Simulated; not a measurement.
# B4TePd3: what a guessed cell relaxes into

Aim: relax a trial structure of B4TePd3 and see where it ends.

Program: an electronic-structure code. Level of theory: DFT PBE, scalar-relativistic, plane waves, PAW. These are calculated values, not measurements.

2 further runs of the same task are left out: 1 that didn't finish, 1 set aside as unsound or not needed.

## 1. Starting point

It takes space group Pm-3m (No. 221, cubic). Conventional cell: a = 4.153 Å, b = 4.153 Å, c = 4.153 Å, α = 90.00°, β = 90.00°, γ = 90.00°. B (site symmetry m-3m) has 6 Pd at 2.08 Å as nearest neighbours. Around B (site symmetry 4/mmm) lie 2 Te at 2.08 Å and 4 Pd at 2.08 Å. Te (site symmetry m-3m) is surrounded by 6 B at 2.08 Å and 12 Pd at 2.94 Å. Pd (site symmetry 4/mmm) is surrounded by 6 B at 2.08 Å and 4 Te at 2.94 Å and 8 Pd at 2.94 Å.

As a file:

```
B Te Pd
1.0
     4.15278    0.00000    0.00000
     0.00000    4.15278    0.00000
     0.00000    0.00000    4.15278
B Te Pd
4 1 3
Direct
  0.50000 0.50000 0.50000
  0.50000 0.00000 0.00000
  0.00000 0.50000 0.00000
  0.00000 0.00000 0.50000
  0.00000 0.00000 0.00000
  0.00000 0.50000 0.50000
  0.50000 0.00000 0.50000
  0.50000 0.50000 0.00000
```

Recipe of the guess: random cell by space group and Wyckoff sites (Pm-3m, No. 221). Its size is a rough estimate.

## 2. The guess as it stands, on a coarse mesh

File input.yaml:

```yaml
crystal:
  lattice:
    - [4.15278071, 0.0, 0.0]
    - [0.0, 4.15278071, 0.0]
    - [0.0, 0.0, 4.15278071]
  atoms:
    - { symbol: B, position: [0.5, 0.5, 0.5] }
    - { symbol: B, position: [0.5, 0.0, 0.0] }
    - { symbol: B, position: [0.0, 0.5, 0.0] }
    - { symbol: B, position: [0.0, 0.0, 0.5] }
    - { symbol: Te, position: [0.0, 0.0, 0.0] }
    - { symbol: Pd, position: [0.0, 0.5, 0.5] }
    - { symbol: Pd, position: [0.5, 0.0, 0.5] }
    - { symbol: Pd, position: [0.5, 0.5, 0.0] }
basis:
  ecutwfc: 420
kpoints:
  mp_grid: { grid: [4, 4, 4] }
hamiltonian:
  xc: pbe
scf:
  occupations: { method: gaussian, width: 0.1 }
  lower_state_search: "off"
output:
  forces: true
  stress: true
  eigenvalues: true
```

Run with:

```bash
$ dft run input.yaml --threads 1 --pin off --max-ram 2560MiB --backend cpu --events-out ev --progress --plain --runs-dir out
```

What it wrote, cut to the lines that bear on the results:

```text
[...]
SCF converged after 6 iterations
Free energy (F): -28508.432240 eV
[...]
E sigma→0 (E₀):  -28508.426525 eV
Entropy (-TS):   -0.011430 eV (-1.429 meV/atom)
Fermi energy:    23.406932 eV
[...]
--- Forces (eV/Å), atoms counted from 1 ---
  atom   1  B      0.00000000    -0.00000000     0.00000000
  atom   2  B     -0.00000000    -0.00000000     0.00000000
  atom   3  B     -0.00000000     0.00000000    -0.00000000
  atom   4  B      0.00000000     0.00000000     0.00000000
  atom   5  Te    -0.00000000     0.00000000     0.00000000
  atom   6  Pd     0.00000000    -0.00000000    -0.00000000
  atom   7  Pd     0.00000000    -0.00000000    -0.00000000
  atom   8  Pd     0.00000000    -0.00000000    -0.00000000
[...]
--- Stress (GPa, compression-positive) ---
      116.954035      -0.000000       0.000000
       -0.000000     116.954035       0.000000
        0.000000       0.000000     116.954035
  P = ⅓ Tr σ = 116.9540 GPa (1169.540 kbar)
--- Band table (eV; the first three rows and the last of 10) ---
[...]
```

It took 4 s on 1 thread of Arm Neoverse N1, shared host; peak memory 0.4 GiB.

The probe gives pressure 117.0 GPa, largest force 0.00 eV/Å, gap on this mesh none (metal). A cheap, loose relaxation comes first.

## 3. Coarse relaxation

input.yaml: that of step 2 with these lines changed.

```diff
@@ -27 +27,6 @@
   eigenvalues: true
+relax:
+  adjacent_minimum: "off"
+  f_tol: 0.04
+  max_steps: 70
+  cell: { stress_tol: 0.4 }
```

Run with:

```bash
$ dft run input.yaml --threads 1 --pin off --max-ram 2560MiB --backend cpu --events-out ev --progress --plain --runs-dir out
```

What it wrote:

```text
Warning: RAYON_NUM_THREADS=1 ignored (pool sized by the plan → 1); use --threads N
Engine: dft, aarch64-unknown-linux-gnu
Pseudopotentials: kind: paw
Pseudopotential: B, paw, valence charge 3, recommended cutoff 420 eV (normal), B.paw
Pseudopotential: Te, paw, valence charge 16, recommended cutoff 420 eV (normal), Te.paw
Pseudopotential: Pd, paw, valence charge 18, recommended cutoff 420 eV (normal), Pd.paw
Functional definition: PBE
  parameter kappa = 0.804
  parameter beta = 0.06672455060314922
  exchange = pbe_x(kappa = kappa, mu = beta*pi^2/3)
  correlation = pbe_c(beta = beta)
Crystal: 8 atoms, lattice volume = 71.617 Å³
Basis set: ecut = 420 eV, 1365 PW (Γ), exchange–correlation on 60×60×60 points (8 copies of the dense FFT grid, shifted against one another)
Bands: 50, of which v1, the nominal top of the filled ones, is band 41 counted from 1 (40 counted from 0)
Symmetry: 48 space group operations
Space group: Pm-3m (ITA 221), of the structure as read, at distance tolerance 4.2e-5 Å
k-points: 10 of 64
Non-local potential: B, projectors of the file, l = 0: 2, l = 1: 2, l = 2: 1
Non-local potential: Te, projectors of the file, l = 0: 2, l = 1: 2, l = 2: 2, l = 3: 2
Non-local potential: Pd, projectors of the file, l = 0: 2, l = 1: 2, l = 2: 2, l = 3: 1
PAW form: soft (Blöchl's): semilocal exchange-correlation on the pseudo side does not see the compensation charge
PAW one-centre angular grid: B, 110 points (default); XC on 64 Gauss nodes
PAW one-centre angular grid: Te, 590 points (default); XC on 64 Gauss nodes
PAW one-centre angular grid: Pd, 590 points (default); XC on 64 Gauss nodes
Initial density: superposition of atomic densities (neutral atoms: chi_scale 0, normalization atom), corrected by the library's trained network
Initial wavefunctions: pseudopotential atomic-orbital guess
Functional: x = pbe(κ = 0.804, μ = 0.2195149727645171), c = pbe(β = 0.06672455060314922)
SCF iter   1: F=—  HF=-28508.447510 eV  |F-HF|=—  |Δ(HF+E_count)|=         —  Δρ=1.36e-2  dr2=8.25e-2  ethr=1.77e-3  ⟨swp⟩=5.7  Hψ=1857  notcnv=0  defer=4
preconditioner: auto → Resta (q_TF=auto, 2.791 Å⁻¹)  ε∞=9.8  [insulator: Δε(μ)=0.181 eV  Ē_g=10.261 eV  σ=0.100 eV  W_gap=0.80  n_scr=26 (ndim 8)  ℏωp=30.4 eV  f_vac=0.000  D(μ)=2.22/eV (n_scr^D=18)  ε∞_Penn≈9.8]
SCF iter   2: F=—  HF=-28508.438109 eV  |F-HF|=—  |Δ(HF+E_count)|=   9.40e-3  Δρ=7.51e-3  dr2=2.87e-2  ethr=1.01e-4  ⟨swp⟩=1.0  Hψ=580  notcnv=0  defer=6
SCF iter   3: F=—  HF=-28508.432295 eV  |F-HF|=—  |Δ(HF+E_count)|=   5.81e-3  Δρ=5.71e-4  dr2=4.45e-4  ethr=3.50e-5  ⟨swp⟩=2.0  Hψ=634  notcnv=0  defer=6
SCF iter   4: F=—  HF=-28508.432213 eV  |F-HF|=—  |Δ(HF+E_count)|=   8.22e-5  Δρ=2.08e-4  dr2=1.88e-5  ethr=5.43e-7  ⟨swp⟩=2.0  Hψ=654  notcnv=0  defer=6
SCF iter   5: F=—  HF=-28508.432240 eV  |F-HF|=—  |Δ(HF+E_count)|=   2.67e-5  Δρ=2.64e-5  dr2=4.78e-7  ethr=2.29e-8  ⟨swp⟩=2.0  Hψ=703  notcnv=0  defer=6
SCF iter   6: F=-28508.432240 eV  HF=-28508.432240 eV  |F-HF|=5.53e-9  |Δ(HF+E_count)|=   9.49e-8  Δρ=4.47e-6  dr2=1.00e-8  ethr=1.22e-10  ⟨swp⟩=9.4  Hψ=2069  notcnv=0
SCF 1 converged in 6 iterations: F = -28508.432240 eV  dr2 = 1.00e-8
relax step   1: F+E_penalty+E_count = -28508.43223993 eV  Δ(F+E_penalty+E_count) = +0.000e0 eV  max|allowed force component| = 3.395e-28 eV/Å  Δτ_max = 0.0000 Å  P = +116.954 GPa  Ω = 71.617 Å³  (6 SCF iters, dr2 threshold 1.00e-7 eV, accepted)
Crystal: 8 atoms, lattice volume = 82.610 Å³
Basis set: ecut = 420 eV, 1575 PW (Γ), exchange–correlation on 60×60×60 points (8 copies of the dense FFT grid, shifted against one another)
Initial density: handed on by an earlier stage of this run
Initial wavefunctions: those handed on with the density
SCF iter   1: F=—  HF=-28514.523552 eV  |F-HF|=—  |Δ(HF+E_count)|=         —  Δρ=4.81e-2  dr2=3.03e0  ethr=3.10e-3  ⟨swp⟩=6.8  Hψ=1873  notcnv=0  defer=1
preconditioner: auto → Kerker (q_TF=auto, 2.725 Å⁻¹)  [metal: Δε(μ)=0.028 eV  Ē_g=9.253 eV  σ=0.100 eV  W_gap=0.16  n_scr=26 (ndim 8)  ℏωp=28.3 eV  f_vac=0.000  D(μ)=4.55/eV (n_scr^D=32)]
SCF iter   2: F=—  HF=-28513.908938 eV  |F-HF|=—  |Δ(HF+E_count)|=   6.15e-1  Δρ=1.83e-2  dr2=2.71e-1  ethr=3.10e-3  ⟨swp⟩=2.4  Hψ=737  notcnv=0  defer=23
SCF iter   3: F=—  HF=-28513.840676 eV  |F-HF|=—  |Δ(HF+E_count)|=   6.83e-2  Δρ=8.43e-3  dr2=7.07e-2  ethr=3.30e-4  ⟨swp⟩=3.0  Hψ=769  notcnv=0  defer=23
SCF iter   4: F=—  HF=-28513.818697 eV  |F-HF|=—  |Δ(HF+E_count)|=   2.20e-2  Δρ=1.42e-3  dr2=2.82e-3  ethr=8.63e-5  ⟨swp⟩=2.0  Hψ=706  notcnv=0  defer=23
SCF iter   5: F=—  HF=-28513.817915 eV  |F-HF|=—  |Δ(HF+E_count)|=   7.82e-4  Δρ=3.29e-4  dr2=1.58e-4  ethr=3.44e-6  ⟨swp⟩=2.1  Hψ=733  notcnv=0  defer=23
SCF iter   6: F=—  HF=-28513.817735 eV  |F-HF|=—  |Δ(HF+E_count)|=   1.80e-4  Δρ=6.44e-5  dr2=3.89e-6  ethr=1.93e-7  ⟨swp⟩=2.0  Hψ=709  notcnv=0  defer=23
SCF iter   7: F=-28513.817734 eV  HF=-28513.817734 eV  |F-HF|=1.64e-7  |Δ(HF+E_count)|=   8.57e-7  Δρ=1.86e-5  dr2=2.97e-7  ethr=9.76e-10  ⟨swp⟩=10.4  Hψ=2087  notcnv=0
SCF 2 converged in 7 iterations: F = -28513.817734 eV  dr2 = 2.97e-7
relax step   2: F+E_penalty+E_count = -28513.81773404 eV  Δ(F+E_penalty+E_count) = -5.385e0 eV  max|allowed force component| = 1.665e-29 eV/Å  Δτ_max = 0.0000 Å  P = +48.222 GPa  Ω = 82.610 Å³  energy of the carried Pulay correction = -1.649e-2 eV  (7 SCF iters, dr2 threshold 8.00e-7 eV, accepted)
Crystal: 8 atoms, lattice volume = 92.543 Å³
Basis set: ecut = 420 eV, 1839 PW (Γ), exchange–correlation on 60×60×60 points (8 copies of the dense FFT grid, shifted against one another)
iter 1 solved again at ethr=2.59e-3 eV; its pass at ethr=3.10e-3 eV (dr2=2.12e0 eV) is discarded
SCF iter   1: F=—  HF=-28516.182339 eV  |F-HF|=—  |Δ(HF+E_count)|=         —  Δρ=3.82e-2  dr2=2.14e0  ethr=2.59e-3  ⟨swp⟩=1.1  Hψ=2204  notcnv=0
preconditioner: auto → Resta (q_TF=auto, 2.674 Å⁻¹)  ε∞=11.4  [insulator: Δε(μ)=0.363 eV  Ē_g=8.294 eV  σ=0.100 eV  W_gap=0.95  n_scr=26 (ndim 8)  ℏωp=26.7 eV  f_vac=0.000  D(μ)=0.97/eV (n_scr^D=0)  ε∞_Penn≈11.4]
SCF iter   2: F=—  HF=-28515.835512 eV  |F-HF|=—  |Δ(HF+E_count)|=   3.47e-1  Δρ=1.87e-2  dr2=5.47e-1  ethr=2.59e-3  ⟨swp⟩=2.0  Hψ=609  notcnv=0
SCF iter   3: F=—  HF=-28515.706816 eV  |F-HF|=—  |Δ(HF+E_count)|=   1.29e-1  Δρ=2.57e-3  dr2=8.82e-3  ethr=6.68e-4  ⟨swp⟩=2.1  Hψ=667  notcnv=0  defer=22
SCF iter   4: F=—  HF=-28515.705141 eV  |F-HF|=—  |Δ(HF+E_count)|=   1.68e-3  Δρ=6.83e-4  dr2=4.86e-4  ethr=1.08e-5  ⟨swp⟩=2.0  Hψ=685  notcnv=0  defer=22
SCF iter   5: F=—  HF=-28515.704757 eV  |F-HF|=—  |Δ(HF+E_count)|=   3.84e-4  Δρ=1.40e-4  dr2=3.18e-5  ethr=5.92e-7  ⟨swp⟩=2.0  Hψ=706  notcnv=0  defer=22
SCF iter   6: F=—  HF=-28515.704751 eV  |F-HF|=—  |Δ(HF+E_count)|=   5.85e-6  Δρ=4.36e-5  dr2=2.26e-6  ethr=3.88e-8  ⟨swp⟩=2.0  Hψ=714  notcnv=0  defer=22
SCF iter   7: F=-28515.704750 eV  HF=-28515.704750 eV  |F-HF|=3.71e-8  |Δ(HF+E_count)|=   4.66e-7  Δρ=7.78e-6  dr2=6.16e-8  ethr=9.76e-10  ⟨swp⟩=9.0  Hψ=2003  notcnv=0
SCF 3 converged in 7 iterations: F = -28515.704750 eV  dr2 = 6.16e-8
relax step   3: F+E_penalty+E_count = -28515.70475022 eV  Δ(F+E_penalty+E_count) = -1.887e0 eV  max|allowed force component| = 4.947e-29 eV/Å  Δτ_max = 0.0000 Å  P = +15.775 GPa  Ω = 92.543 Å³  energy of the carried Pulay correction = -2.950e-2 eV  (7 SCF iters, dr2 threshold 8.00e-7 eV, accepted)
[... 11 lines left out ...]
relax step   4: F+E_penalty+E_count = -28516.01800917 eV  Δ(F+E_penalty+E_count) = -3.133e-1 eV  max|allowed force component| = 8.439e-30 eV/Å  Δτ_max = 0.0000 Å  P = +2.605 GPa  Ω = 98.280 Å³  energy of the carried Pulay correction = -3.634e-2 eV  (6 SCF iters, dr2 threshold 8.00e-7 eV, accepted)
[... 11 lines left out ...]
relax step   5: F+E_penalty+E_count = -28516.02702074 eV  Δ(F+E_penalty+E_count) = -9.012e-3 eV  max|allowed force component| = 1.150e-29 eV/Å  Δτ_max = 0.0000 Å  P = -0.061 GPa  Ω = 99.621 Å³  energy of the carried Pulay correction = -3.787e-2 eV  (6 SCF iters, dr2 threshold 8.00e-7 eV, accepted)
[... 11 lines left out ...]
relax step   6: F+E_penalty+E_count = -28516.15502476 eV  Δ(F+E_penalty+E_count) = -1.280e-1 eV  max|allowed force component| = 7.609e-30 eV/Å  Δτ_max = 0.0000 Å  P = +1.981 GPa  Ω = 99.621 Å³  stress off target by 1.98e0 GPa  SCF on the basis re-selected at this cell (its energy is not comparable with the rows above)  (6 SCF iters)
[... 12 lines left out ...]
relax step   7: F+E_penalty+E_count = -28516.16140674 eV  Δ(F+E_penalty+E_count) = -6.382e-3 eV  max|allowed force component| = 7.790e-30 eV/Å  Δτ_max = 0.0000 Å  P = +0.299 GPa  Ω = 100.634 Å³  energy of the carried Pulay correction = -7.754e-4 eV  (6 SCF iters, dr2 threshold 8.00e-7 eV, accepted)
iter 1 solved again at ethr=1.92e-8 eV; its pass at ethr=3.10e-3 eV (dr2=1.57e-5 eV) is discarded
SCF iter   1: F=—  HF=-28516.162421 eV  |F-HF|=—  |Δ(HF+E_count)|=         —  Δρ=3.37e-5  dr2=1.22e-7  ethr=1.92e-8  ⟨swp⟩=3.9  Hψ=3285  notcnv=0
preconditioner: auto → Resta (q_TF=auto, 2.637 Å⁻¹)  ε∞=12.9  [insulator: Δε(μ)=0.253 eV  Ē_g=7.435 eV  σ=0.100 eV  W_gap=0.81  n_scr=26 (ndim 8)  ℏωp=25.6 eV  f_vac=0.000  D(μ)=0.88/eV (n_scr^D=0)  ε∞_Penn≈12.9]
SCF iter   2: F=—  HF=-28516.162296 eV  |F-HF|=—  |Δ(HF+E_count)|=   1.25e-4  Δρ=1.75e-5  dr2=2.99e-8  ethr=1.49e-10  ⟨swp⟩=2.1  Hψ=900  notcnv=0
iter 3 did not close the SCF: its close was put off for the readings that it lacked (scf_convergence_deferred on its scf_iter line)
SCF iter   3: F=-28516.162296 eV  HF=-28516.162296 eV  |F-HF|=7.84e-9  |Δ(HF+E_count)|=   5.23e-7  Δρ=2.55e-6  dr2=1.11e-9  ethr=3.64e-11  ⟨swp⟩=2.3  Hψ=791  notcnv=0
iter 4 did not close the SCF: its close was put off for the readings that it lacked (scf_convergence_deferred on its scf_iter line)
SCF iter   4: F=-28516.162296 eV  HF=-28516.162296 eV  |F-HF|=1.46e-11  |Δ(HF+E_count)|=   8.06e-9  Δρ=3.37e-7  dr2=9.04e-11  ethr=1.36e-12  ⟨swp⟩=2.2  Hψ=724  notcnv=0
iter 5 did not close the SCF: its close was put off for the readings that it lacked (scf_convergence_deferred on its scf_iter line)
SCF iter   5: F=-28516.162296 eV  HF=-28516.162296 eV  |F-HF|=1.09e-11  |Δ(HF+E_count)|=  1.09e-11  Δρ=7.48e-8  dr2=5.31e-12  ethr=1.00e-12  ⟨swp⟩=1.0  Hψ=500  notcnv=0
iter 6 did not close the SCF: its close was put off for the readings that it lacked (scf_convergence_deferred on its scf_iter line)
SCF iter   6: F=-28516.162296 eV  HF=-28516.162296 eV  |F-HF|=0.00e0  |Δ(HF+E_count)|=  3.64e-12  Δρ=2.71e-8  dr2=1.06e-12  ethr=1.00e-12  ⟨swp⟩=1.0  Hψ=500  notcnv=0
SCF iter   7: F=-28516.162296 eV  HF=-28516.162296 eV  |F-HF|=3.64e-12  |Δ(HF+E_count)|=  3.64e-12  Δρ=4.38e-9  dr2=1.39e-14  ethr=1.00e-12  ⟨swp⟩=1.1  Hψ=1041  notcnv=0
SCF 8 converged in 7 iterations: F = -28516.162296 eV  dr2 = 1.39e-14
relax step   8: F+E_penalty+E_count = -28516.16229640 eV  Δ(F+E_penalty+E_count) = -8.897e-4 eV  max|allowed force component| = 2.516e-29 eV/Å  Δτ_max = 0.0000 Å  P = +0.288 GPa  Ω = 100.634 Å³  stress off target by 2.88e-1 GPa  SCF on the basis re-selected at this cell (its energy is not comparable with the rows above)  (7 SCF iters)
basis re-selected at this cell: Δ(F+E_penalty+E_count) = -8.897e-4 eV, ΔP = -0.011 GPa vs the last step (what re-selecting the basis moved, of the pressure what is left beyond the Pulay correction that the steps carried, after the strain that the cell walked since its last selection, with what the two solves' SCF thresholds leave and, on support functions, any second-order correction that the steps lacked; it is no measure of the basis error at this ecutwfc). This SCF's stress stands 2.88e-1 GPa from its target on what of the cell is left free (relax.cell.stress_tol is 4.00e-1 GPa) and its largest allowed force component is 2.52e-29 eV/Å (relax.f_tol is 4.00e-2 eV/Å): within both
SCF converged after 7 iterations
Free energy (F): -28516.162296 eV
Harris-Foulkes:  -28516.162296 eV  (|F-HF|=3.64e-12)
Internal energy: -28516.157908 eV  (E = F + TS)
E sigma→0 (E₀):  -28516.160102 eV
Entropy (-TS):   -0.004388 eV (-0.549 meV/atom)
Fermi energy:    15.336110 eV
--- Per-component energies (eV) ---
  E_band       = -764.792190
  E_kinetic    = 1895.263251
  E_local      = -7518.300200  (includes V_loc(G=0)·N_el)
  E_nonlocal   = 389.656306
  E_hartree    = 3366.137940
  E_xc         = -754.705309
  E_vxc        = -886.558392  (∫ρ·V_xc dr)
  E_paw        = -16226.151662  (= ΣΔE_a)
  E_vpaw       = -1377.129559  (= ΣTr[D̂ρ^β])
  E_aug_tail   = 0.000527  (compensation charges beyond the density's cutoff)
  E_ewald      = -9668.058760
  E_smearing   = -0.004388  (= −TS)
  E_closure    = 0.000000  (closes the sum)
  Σ components = -28516.162296   (vs F -28516.162296, Δ=0.00e0)
--- Forces (eV/Å), atoms counted from 1 ---
  atom   1  B     -0.00000000     0.00000000    -0.00000000
  atom   2  B     -0.00000000    -0.00000000     0.00000000
  atom   3  B      0.00000000     0.00000000     0.00000000
  atom   4  B      0.00000000    -0.00000000    -0.00000000
  atom   5  Te    -0.00000000    -0.00000000     0.00000000
  atom   6  Pd    -0.00000000    -0.00000000     0.00000000
  atom   7  Pd    -0.00000000     0.00000000    -0.00000000
  atom   8  Pd     0.00000000    -0.00000000     0.00000000
  max |Σ_I F_I| component: 5.11e-29 eV/Å
--- Stress (GPa, compression-positive) ---
        0.287668       0.000000       0.000000
        0.000000       0.287668       0.000000
        0.000000       0.000000       0.287668
  P = ⅓ Tr σ = 0.2877 GPa (2.877 kbar)
--- Band table (eV; the first three rows and the last of 10) ---
  k-point 0: bands = ["-69.7853", "-69.7811", "-69.7811", "-35.5522", "-35.5522", "-35.5522", "-35.4852", "-35.4852", "-35.4852", "-35.4841", "-35.4841", "-35.4841", "-22.4512", "-22.4512", "-22.4352", "-22.4352", "-22.4352", "0.9588", "6.4984", "7.5954", "7.5954", "8.9874", "8.9874", "8.9874", "10.6845", "10.9058", "10.9058", "10.9058", "12.1639", "12.1639", "12.1639", "12.2265", "12.2265", "12.6329", "13.2248", "13.2248", "13.2248", "13.8977", "13.8977", "13.8977", "15.1478", "15.1478", "15.4005", "15.4005", "15.4005", "17.5876", "17.5876", "17.5876", "18.2775", "21.8503"]
  k-point 1: bands = ["-69.7847", "-69.7817", "-69.7811", "-35.5509", "-35.5509", "-35.5495", "-35.4868", "-35.4861", "-35.4861", "-35.4852", "-35.4845", "-35.4845", "-22.4512", "-22.4511", "-22.4353", "-22.4353", "-22.4352", "1.1779", "6.0579", "7.0737", "7.9164", "8.8706", "8.8706", "9.2836", "10.9964", "11.0424", "11.0424", "11.2829", "11.4826", "11.7349", "12.0551", "12.1979", "12.1979", "12.3067", "12.7648", "12.7648", "13.2254", "13.6430", "14.3103", "14.3103", "14.5902", "15.6810", "15.6810", "15.9415", "16.1079", "17.4277", "17.4277", "18.1243", "18.8361", "22.3945"]
  k-point 2: bands = ["-69.7839", "-69.7825", "-69.7811", "-35.5494", "-35.5494", "-35.5465", "-35.4898", "-35.4875", "-35.4875", "-35.4851", "-35.4846", "-35.4846", "-22.4513", "-22.4511", "-22.4354", "-22.4354", "-22.4352", "1.4511", "5.2250", "7.3945", "8.3833", "8.7690", "8.7690", "10.0814", "10.2301", "10.6204", "10.8322", "11.1103", "11.2055", "11.2055", "11.8673", "11.8673", "11.9230", "12.3017", "13.1454", "13.1454", "13.2260", "13.9602", "13.9602", "14.4381", "15.0350", "16.0950", "16.5209", "16.5209", "16.9567", "16.9567", "16.9737", "19.0374", "19.1114", "19.8502"]
  k-point 9: bands = ["-69.7825", "-69.7825", "-69.7825", "-35.5787", "-35.5303", "-35.5303", "-35.5037", "-35.5037", "-35.5037", "-35.4711", "-35.4711", "-35.4711", "-22.4514", "-22.4514", "-22.4357", "-22.4357", "-22.4357", "2.0093", "6.8569", "6.8569", "6.8569", "8.7481", "9.0226", "9.0226", "9.0226", "10.4059", "10.4059", "10.4059", "10.5972", "10.5972", "10.5972", "12.1319", "12.1319", "12.1433", "12.8970", "12.8970", "12.8970", "14.1555", "14.1555", "14.1555", "16.8541", "16.8541", "18.3485", "18.3485", "18.3485", "20.9449", "20.9449", "20.9449", "21.3105", "21.3105"]
--- Relaxed structure (6 steps of the walk, 6 accepted, 2 SCFs on fresh bases) ---
  F+E_penalty+E_count = -28516.16229640 eV   max|allowed force component| = 2.516e-29 eV/Å   (the final SCF, on the basis selected at the relaxed cell)
  cell:  # Å, volume = 100.6343 Å³
    - [4.6513813267909745, -8.337671717576408e-33, -9.62964972193618e-34]
    - [-1.0391996991589459e-32, 4.6513813267909745, -1.2839532962581572e-34]
    - [-1.9901276092001435e-33, 0.0, 4.6513813267909745]
  atoms:
    - { symbol: B, position: [0.5, 0.5, 0.5] }
    - { symbol: B, position: [0.5, 2.9372021222031686e-34, 1.8550750245490272e-34] }
    - { symbol: B, position: [1.6850264806321307e-33, 0.5, -6.183583415163097e-35] }
    - { symbol: B, position: [3.169086500271201e-33, -2.0096646099283645e-34, 0.5] }
    - { symbol: Te, position: [3.0454148319675997e-33, 1.7004854391701233e-34, -3.091791707580453e-34] }
    - { symbol: Pd, position: [-3.385511919801283e-33, 0.5, 0.5] }
    - { symbol: Pd, position: [0.5, 1.700485439169069e-34, 0.5] }
    - { symbol: Pd, position: [0.5, 0.5, 1.855075024548517e-34] }
```

Wall time 43 s (1 thread of Arm Neoverse N1, shared host); peak memory 0.45 GiB.

The steps of the relaxation:

| step | energy from step 1 (eV/cell) | largest force component (eV/Å) | pressure (GPa) | volume (Å³) |
| --- | --- | --- | --- | --- |
| 1 | 0.0000 | 0.0000 | 116.95 | 71.62 |
| 2 | -5.3855 | 0.0000 | 48.22 | 82.61 |
| 3 | -7.2725 | 0.0000 | 15.77 | 92.54 |
| 4 | -7.5858 | 0.0000 | 2.61 | 98.28 |
| 5 | -7.5948 | 0.0000 | -0.06 | 99.62 |
| 6 | -7.7228 | 0.0000 | 1.98 | 99.62 |
| 7 | -7.7292 | 0.0000 | 0.30 | 100.63 |
| 8 | -7.7301 | 0.0000 | 0.29 | 100.63 |

Step 1 is the start. Steps 6, 8 each repeat the geometry before them on a plane-wave basis chosen anew, so the energy can jump there without any move.

|  | before | after | change |
| --- | --- | --- | --- |
| a (Å) | 4.153 | 4.651 | +12.0 % |
| b (Å) | 4.153 | 4.651 | +12.0 % |
| c (Å) | 4.153 | 4.651 | +12.0 % |
| volume (Å³/atom) | 8.95 | 12.58 | +40.5 % |
| shortest distance (Å) | 2.076 | 2.326 | +12.0 % |
| space group (0.01 Å) | Pm-3m | Pm-3m | same |

Forces and stress were held to the start's 48 operations: a distortion of lower symmetry was not tested.

(Continued in part 2 of 2.)
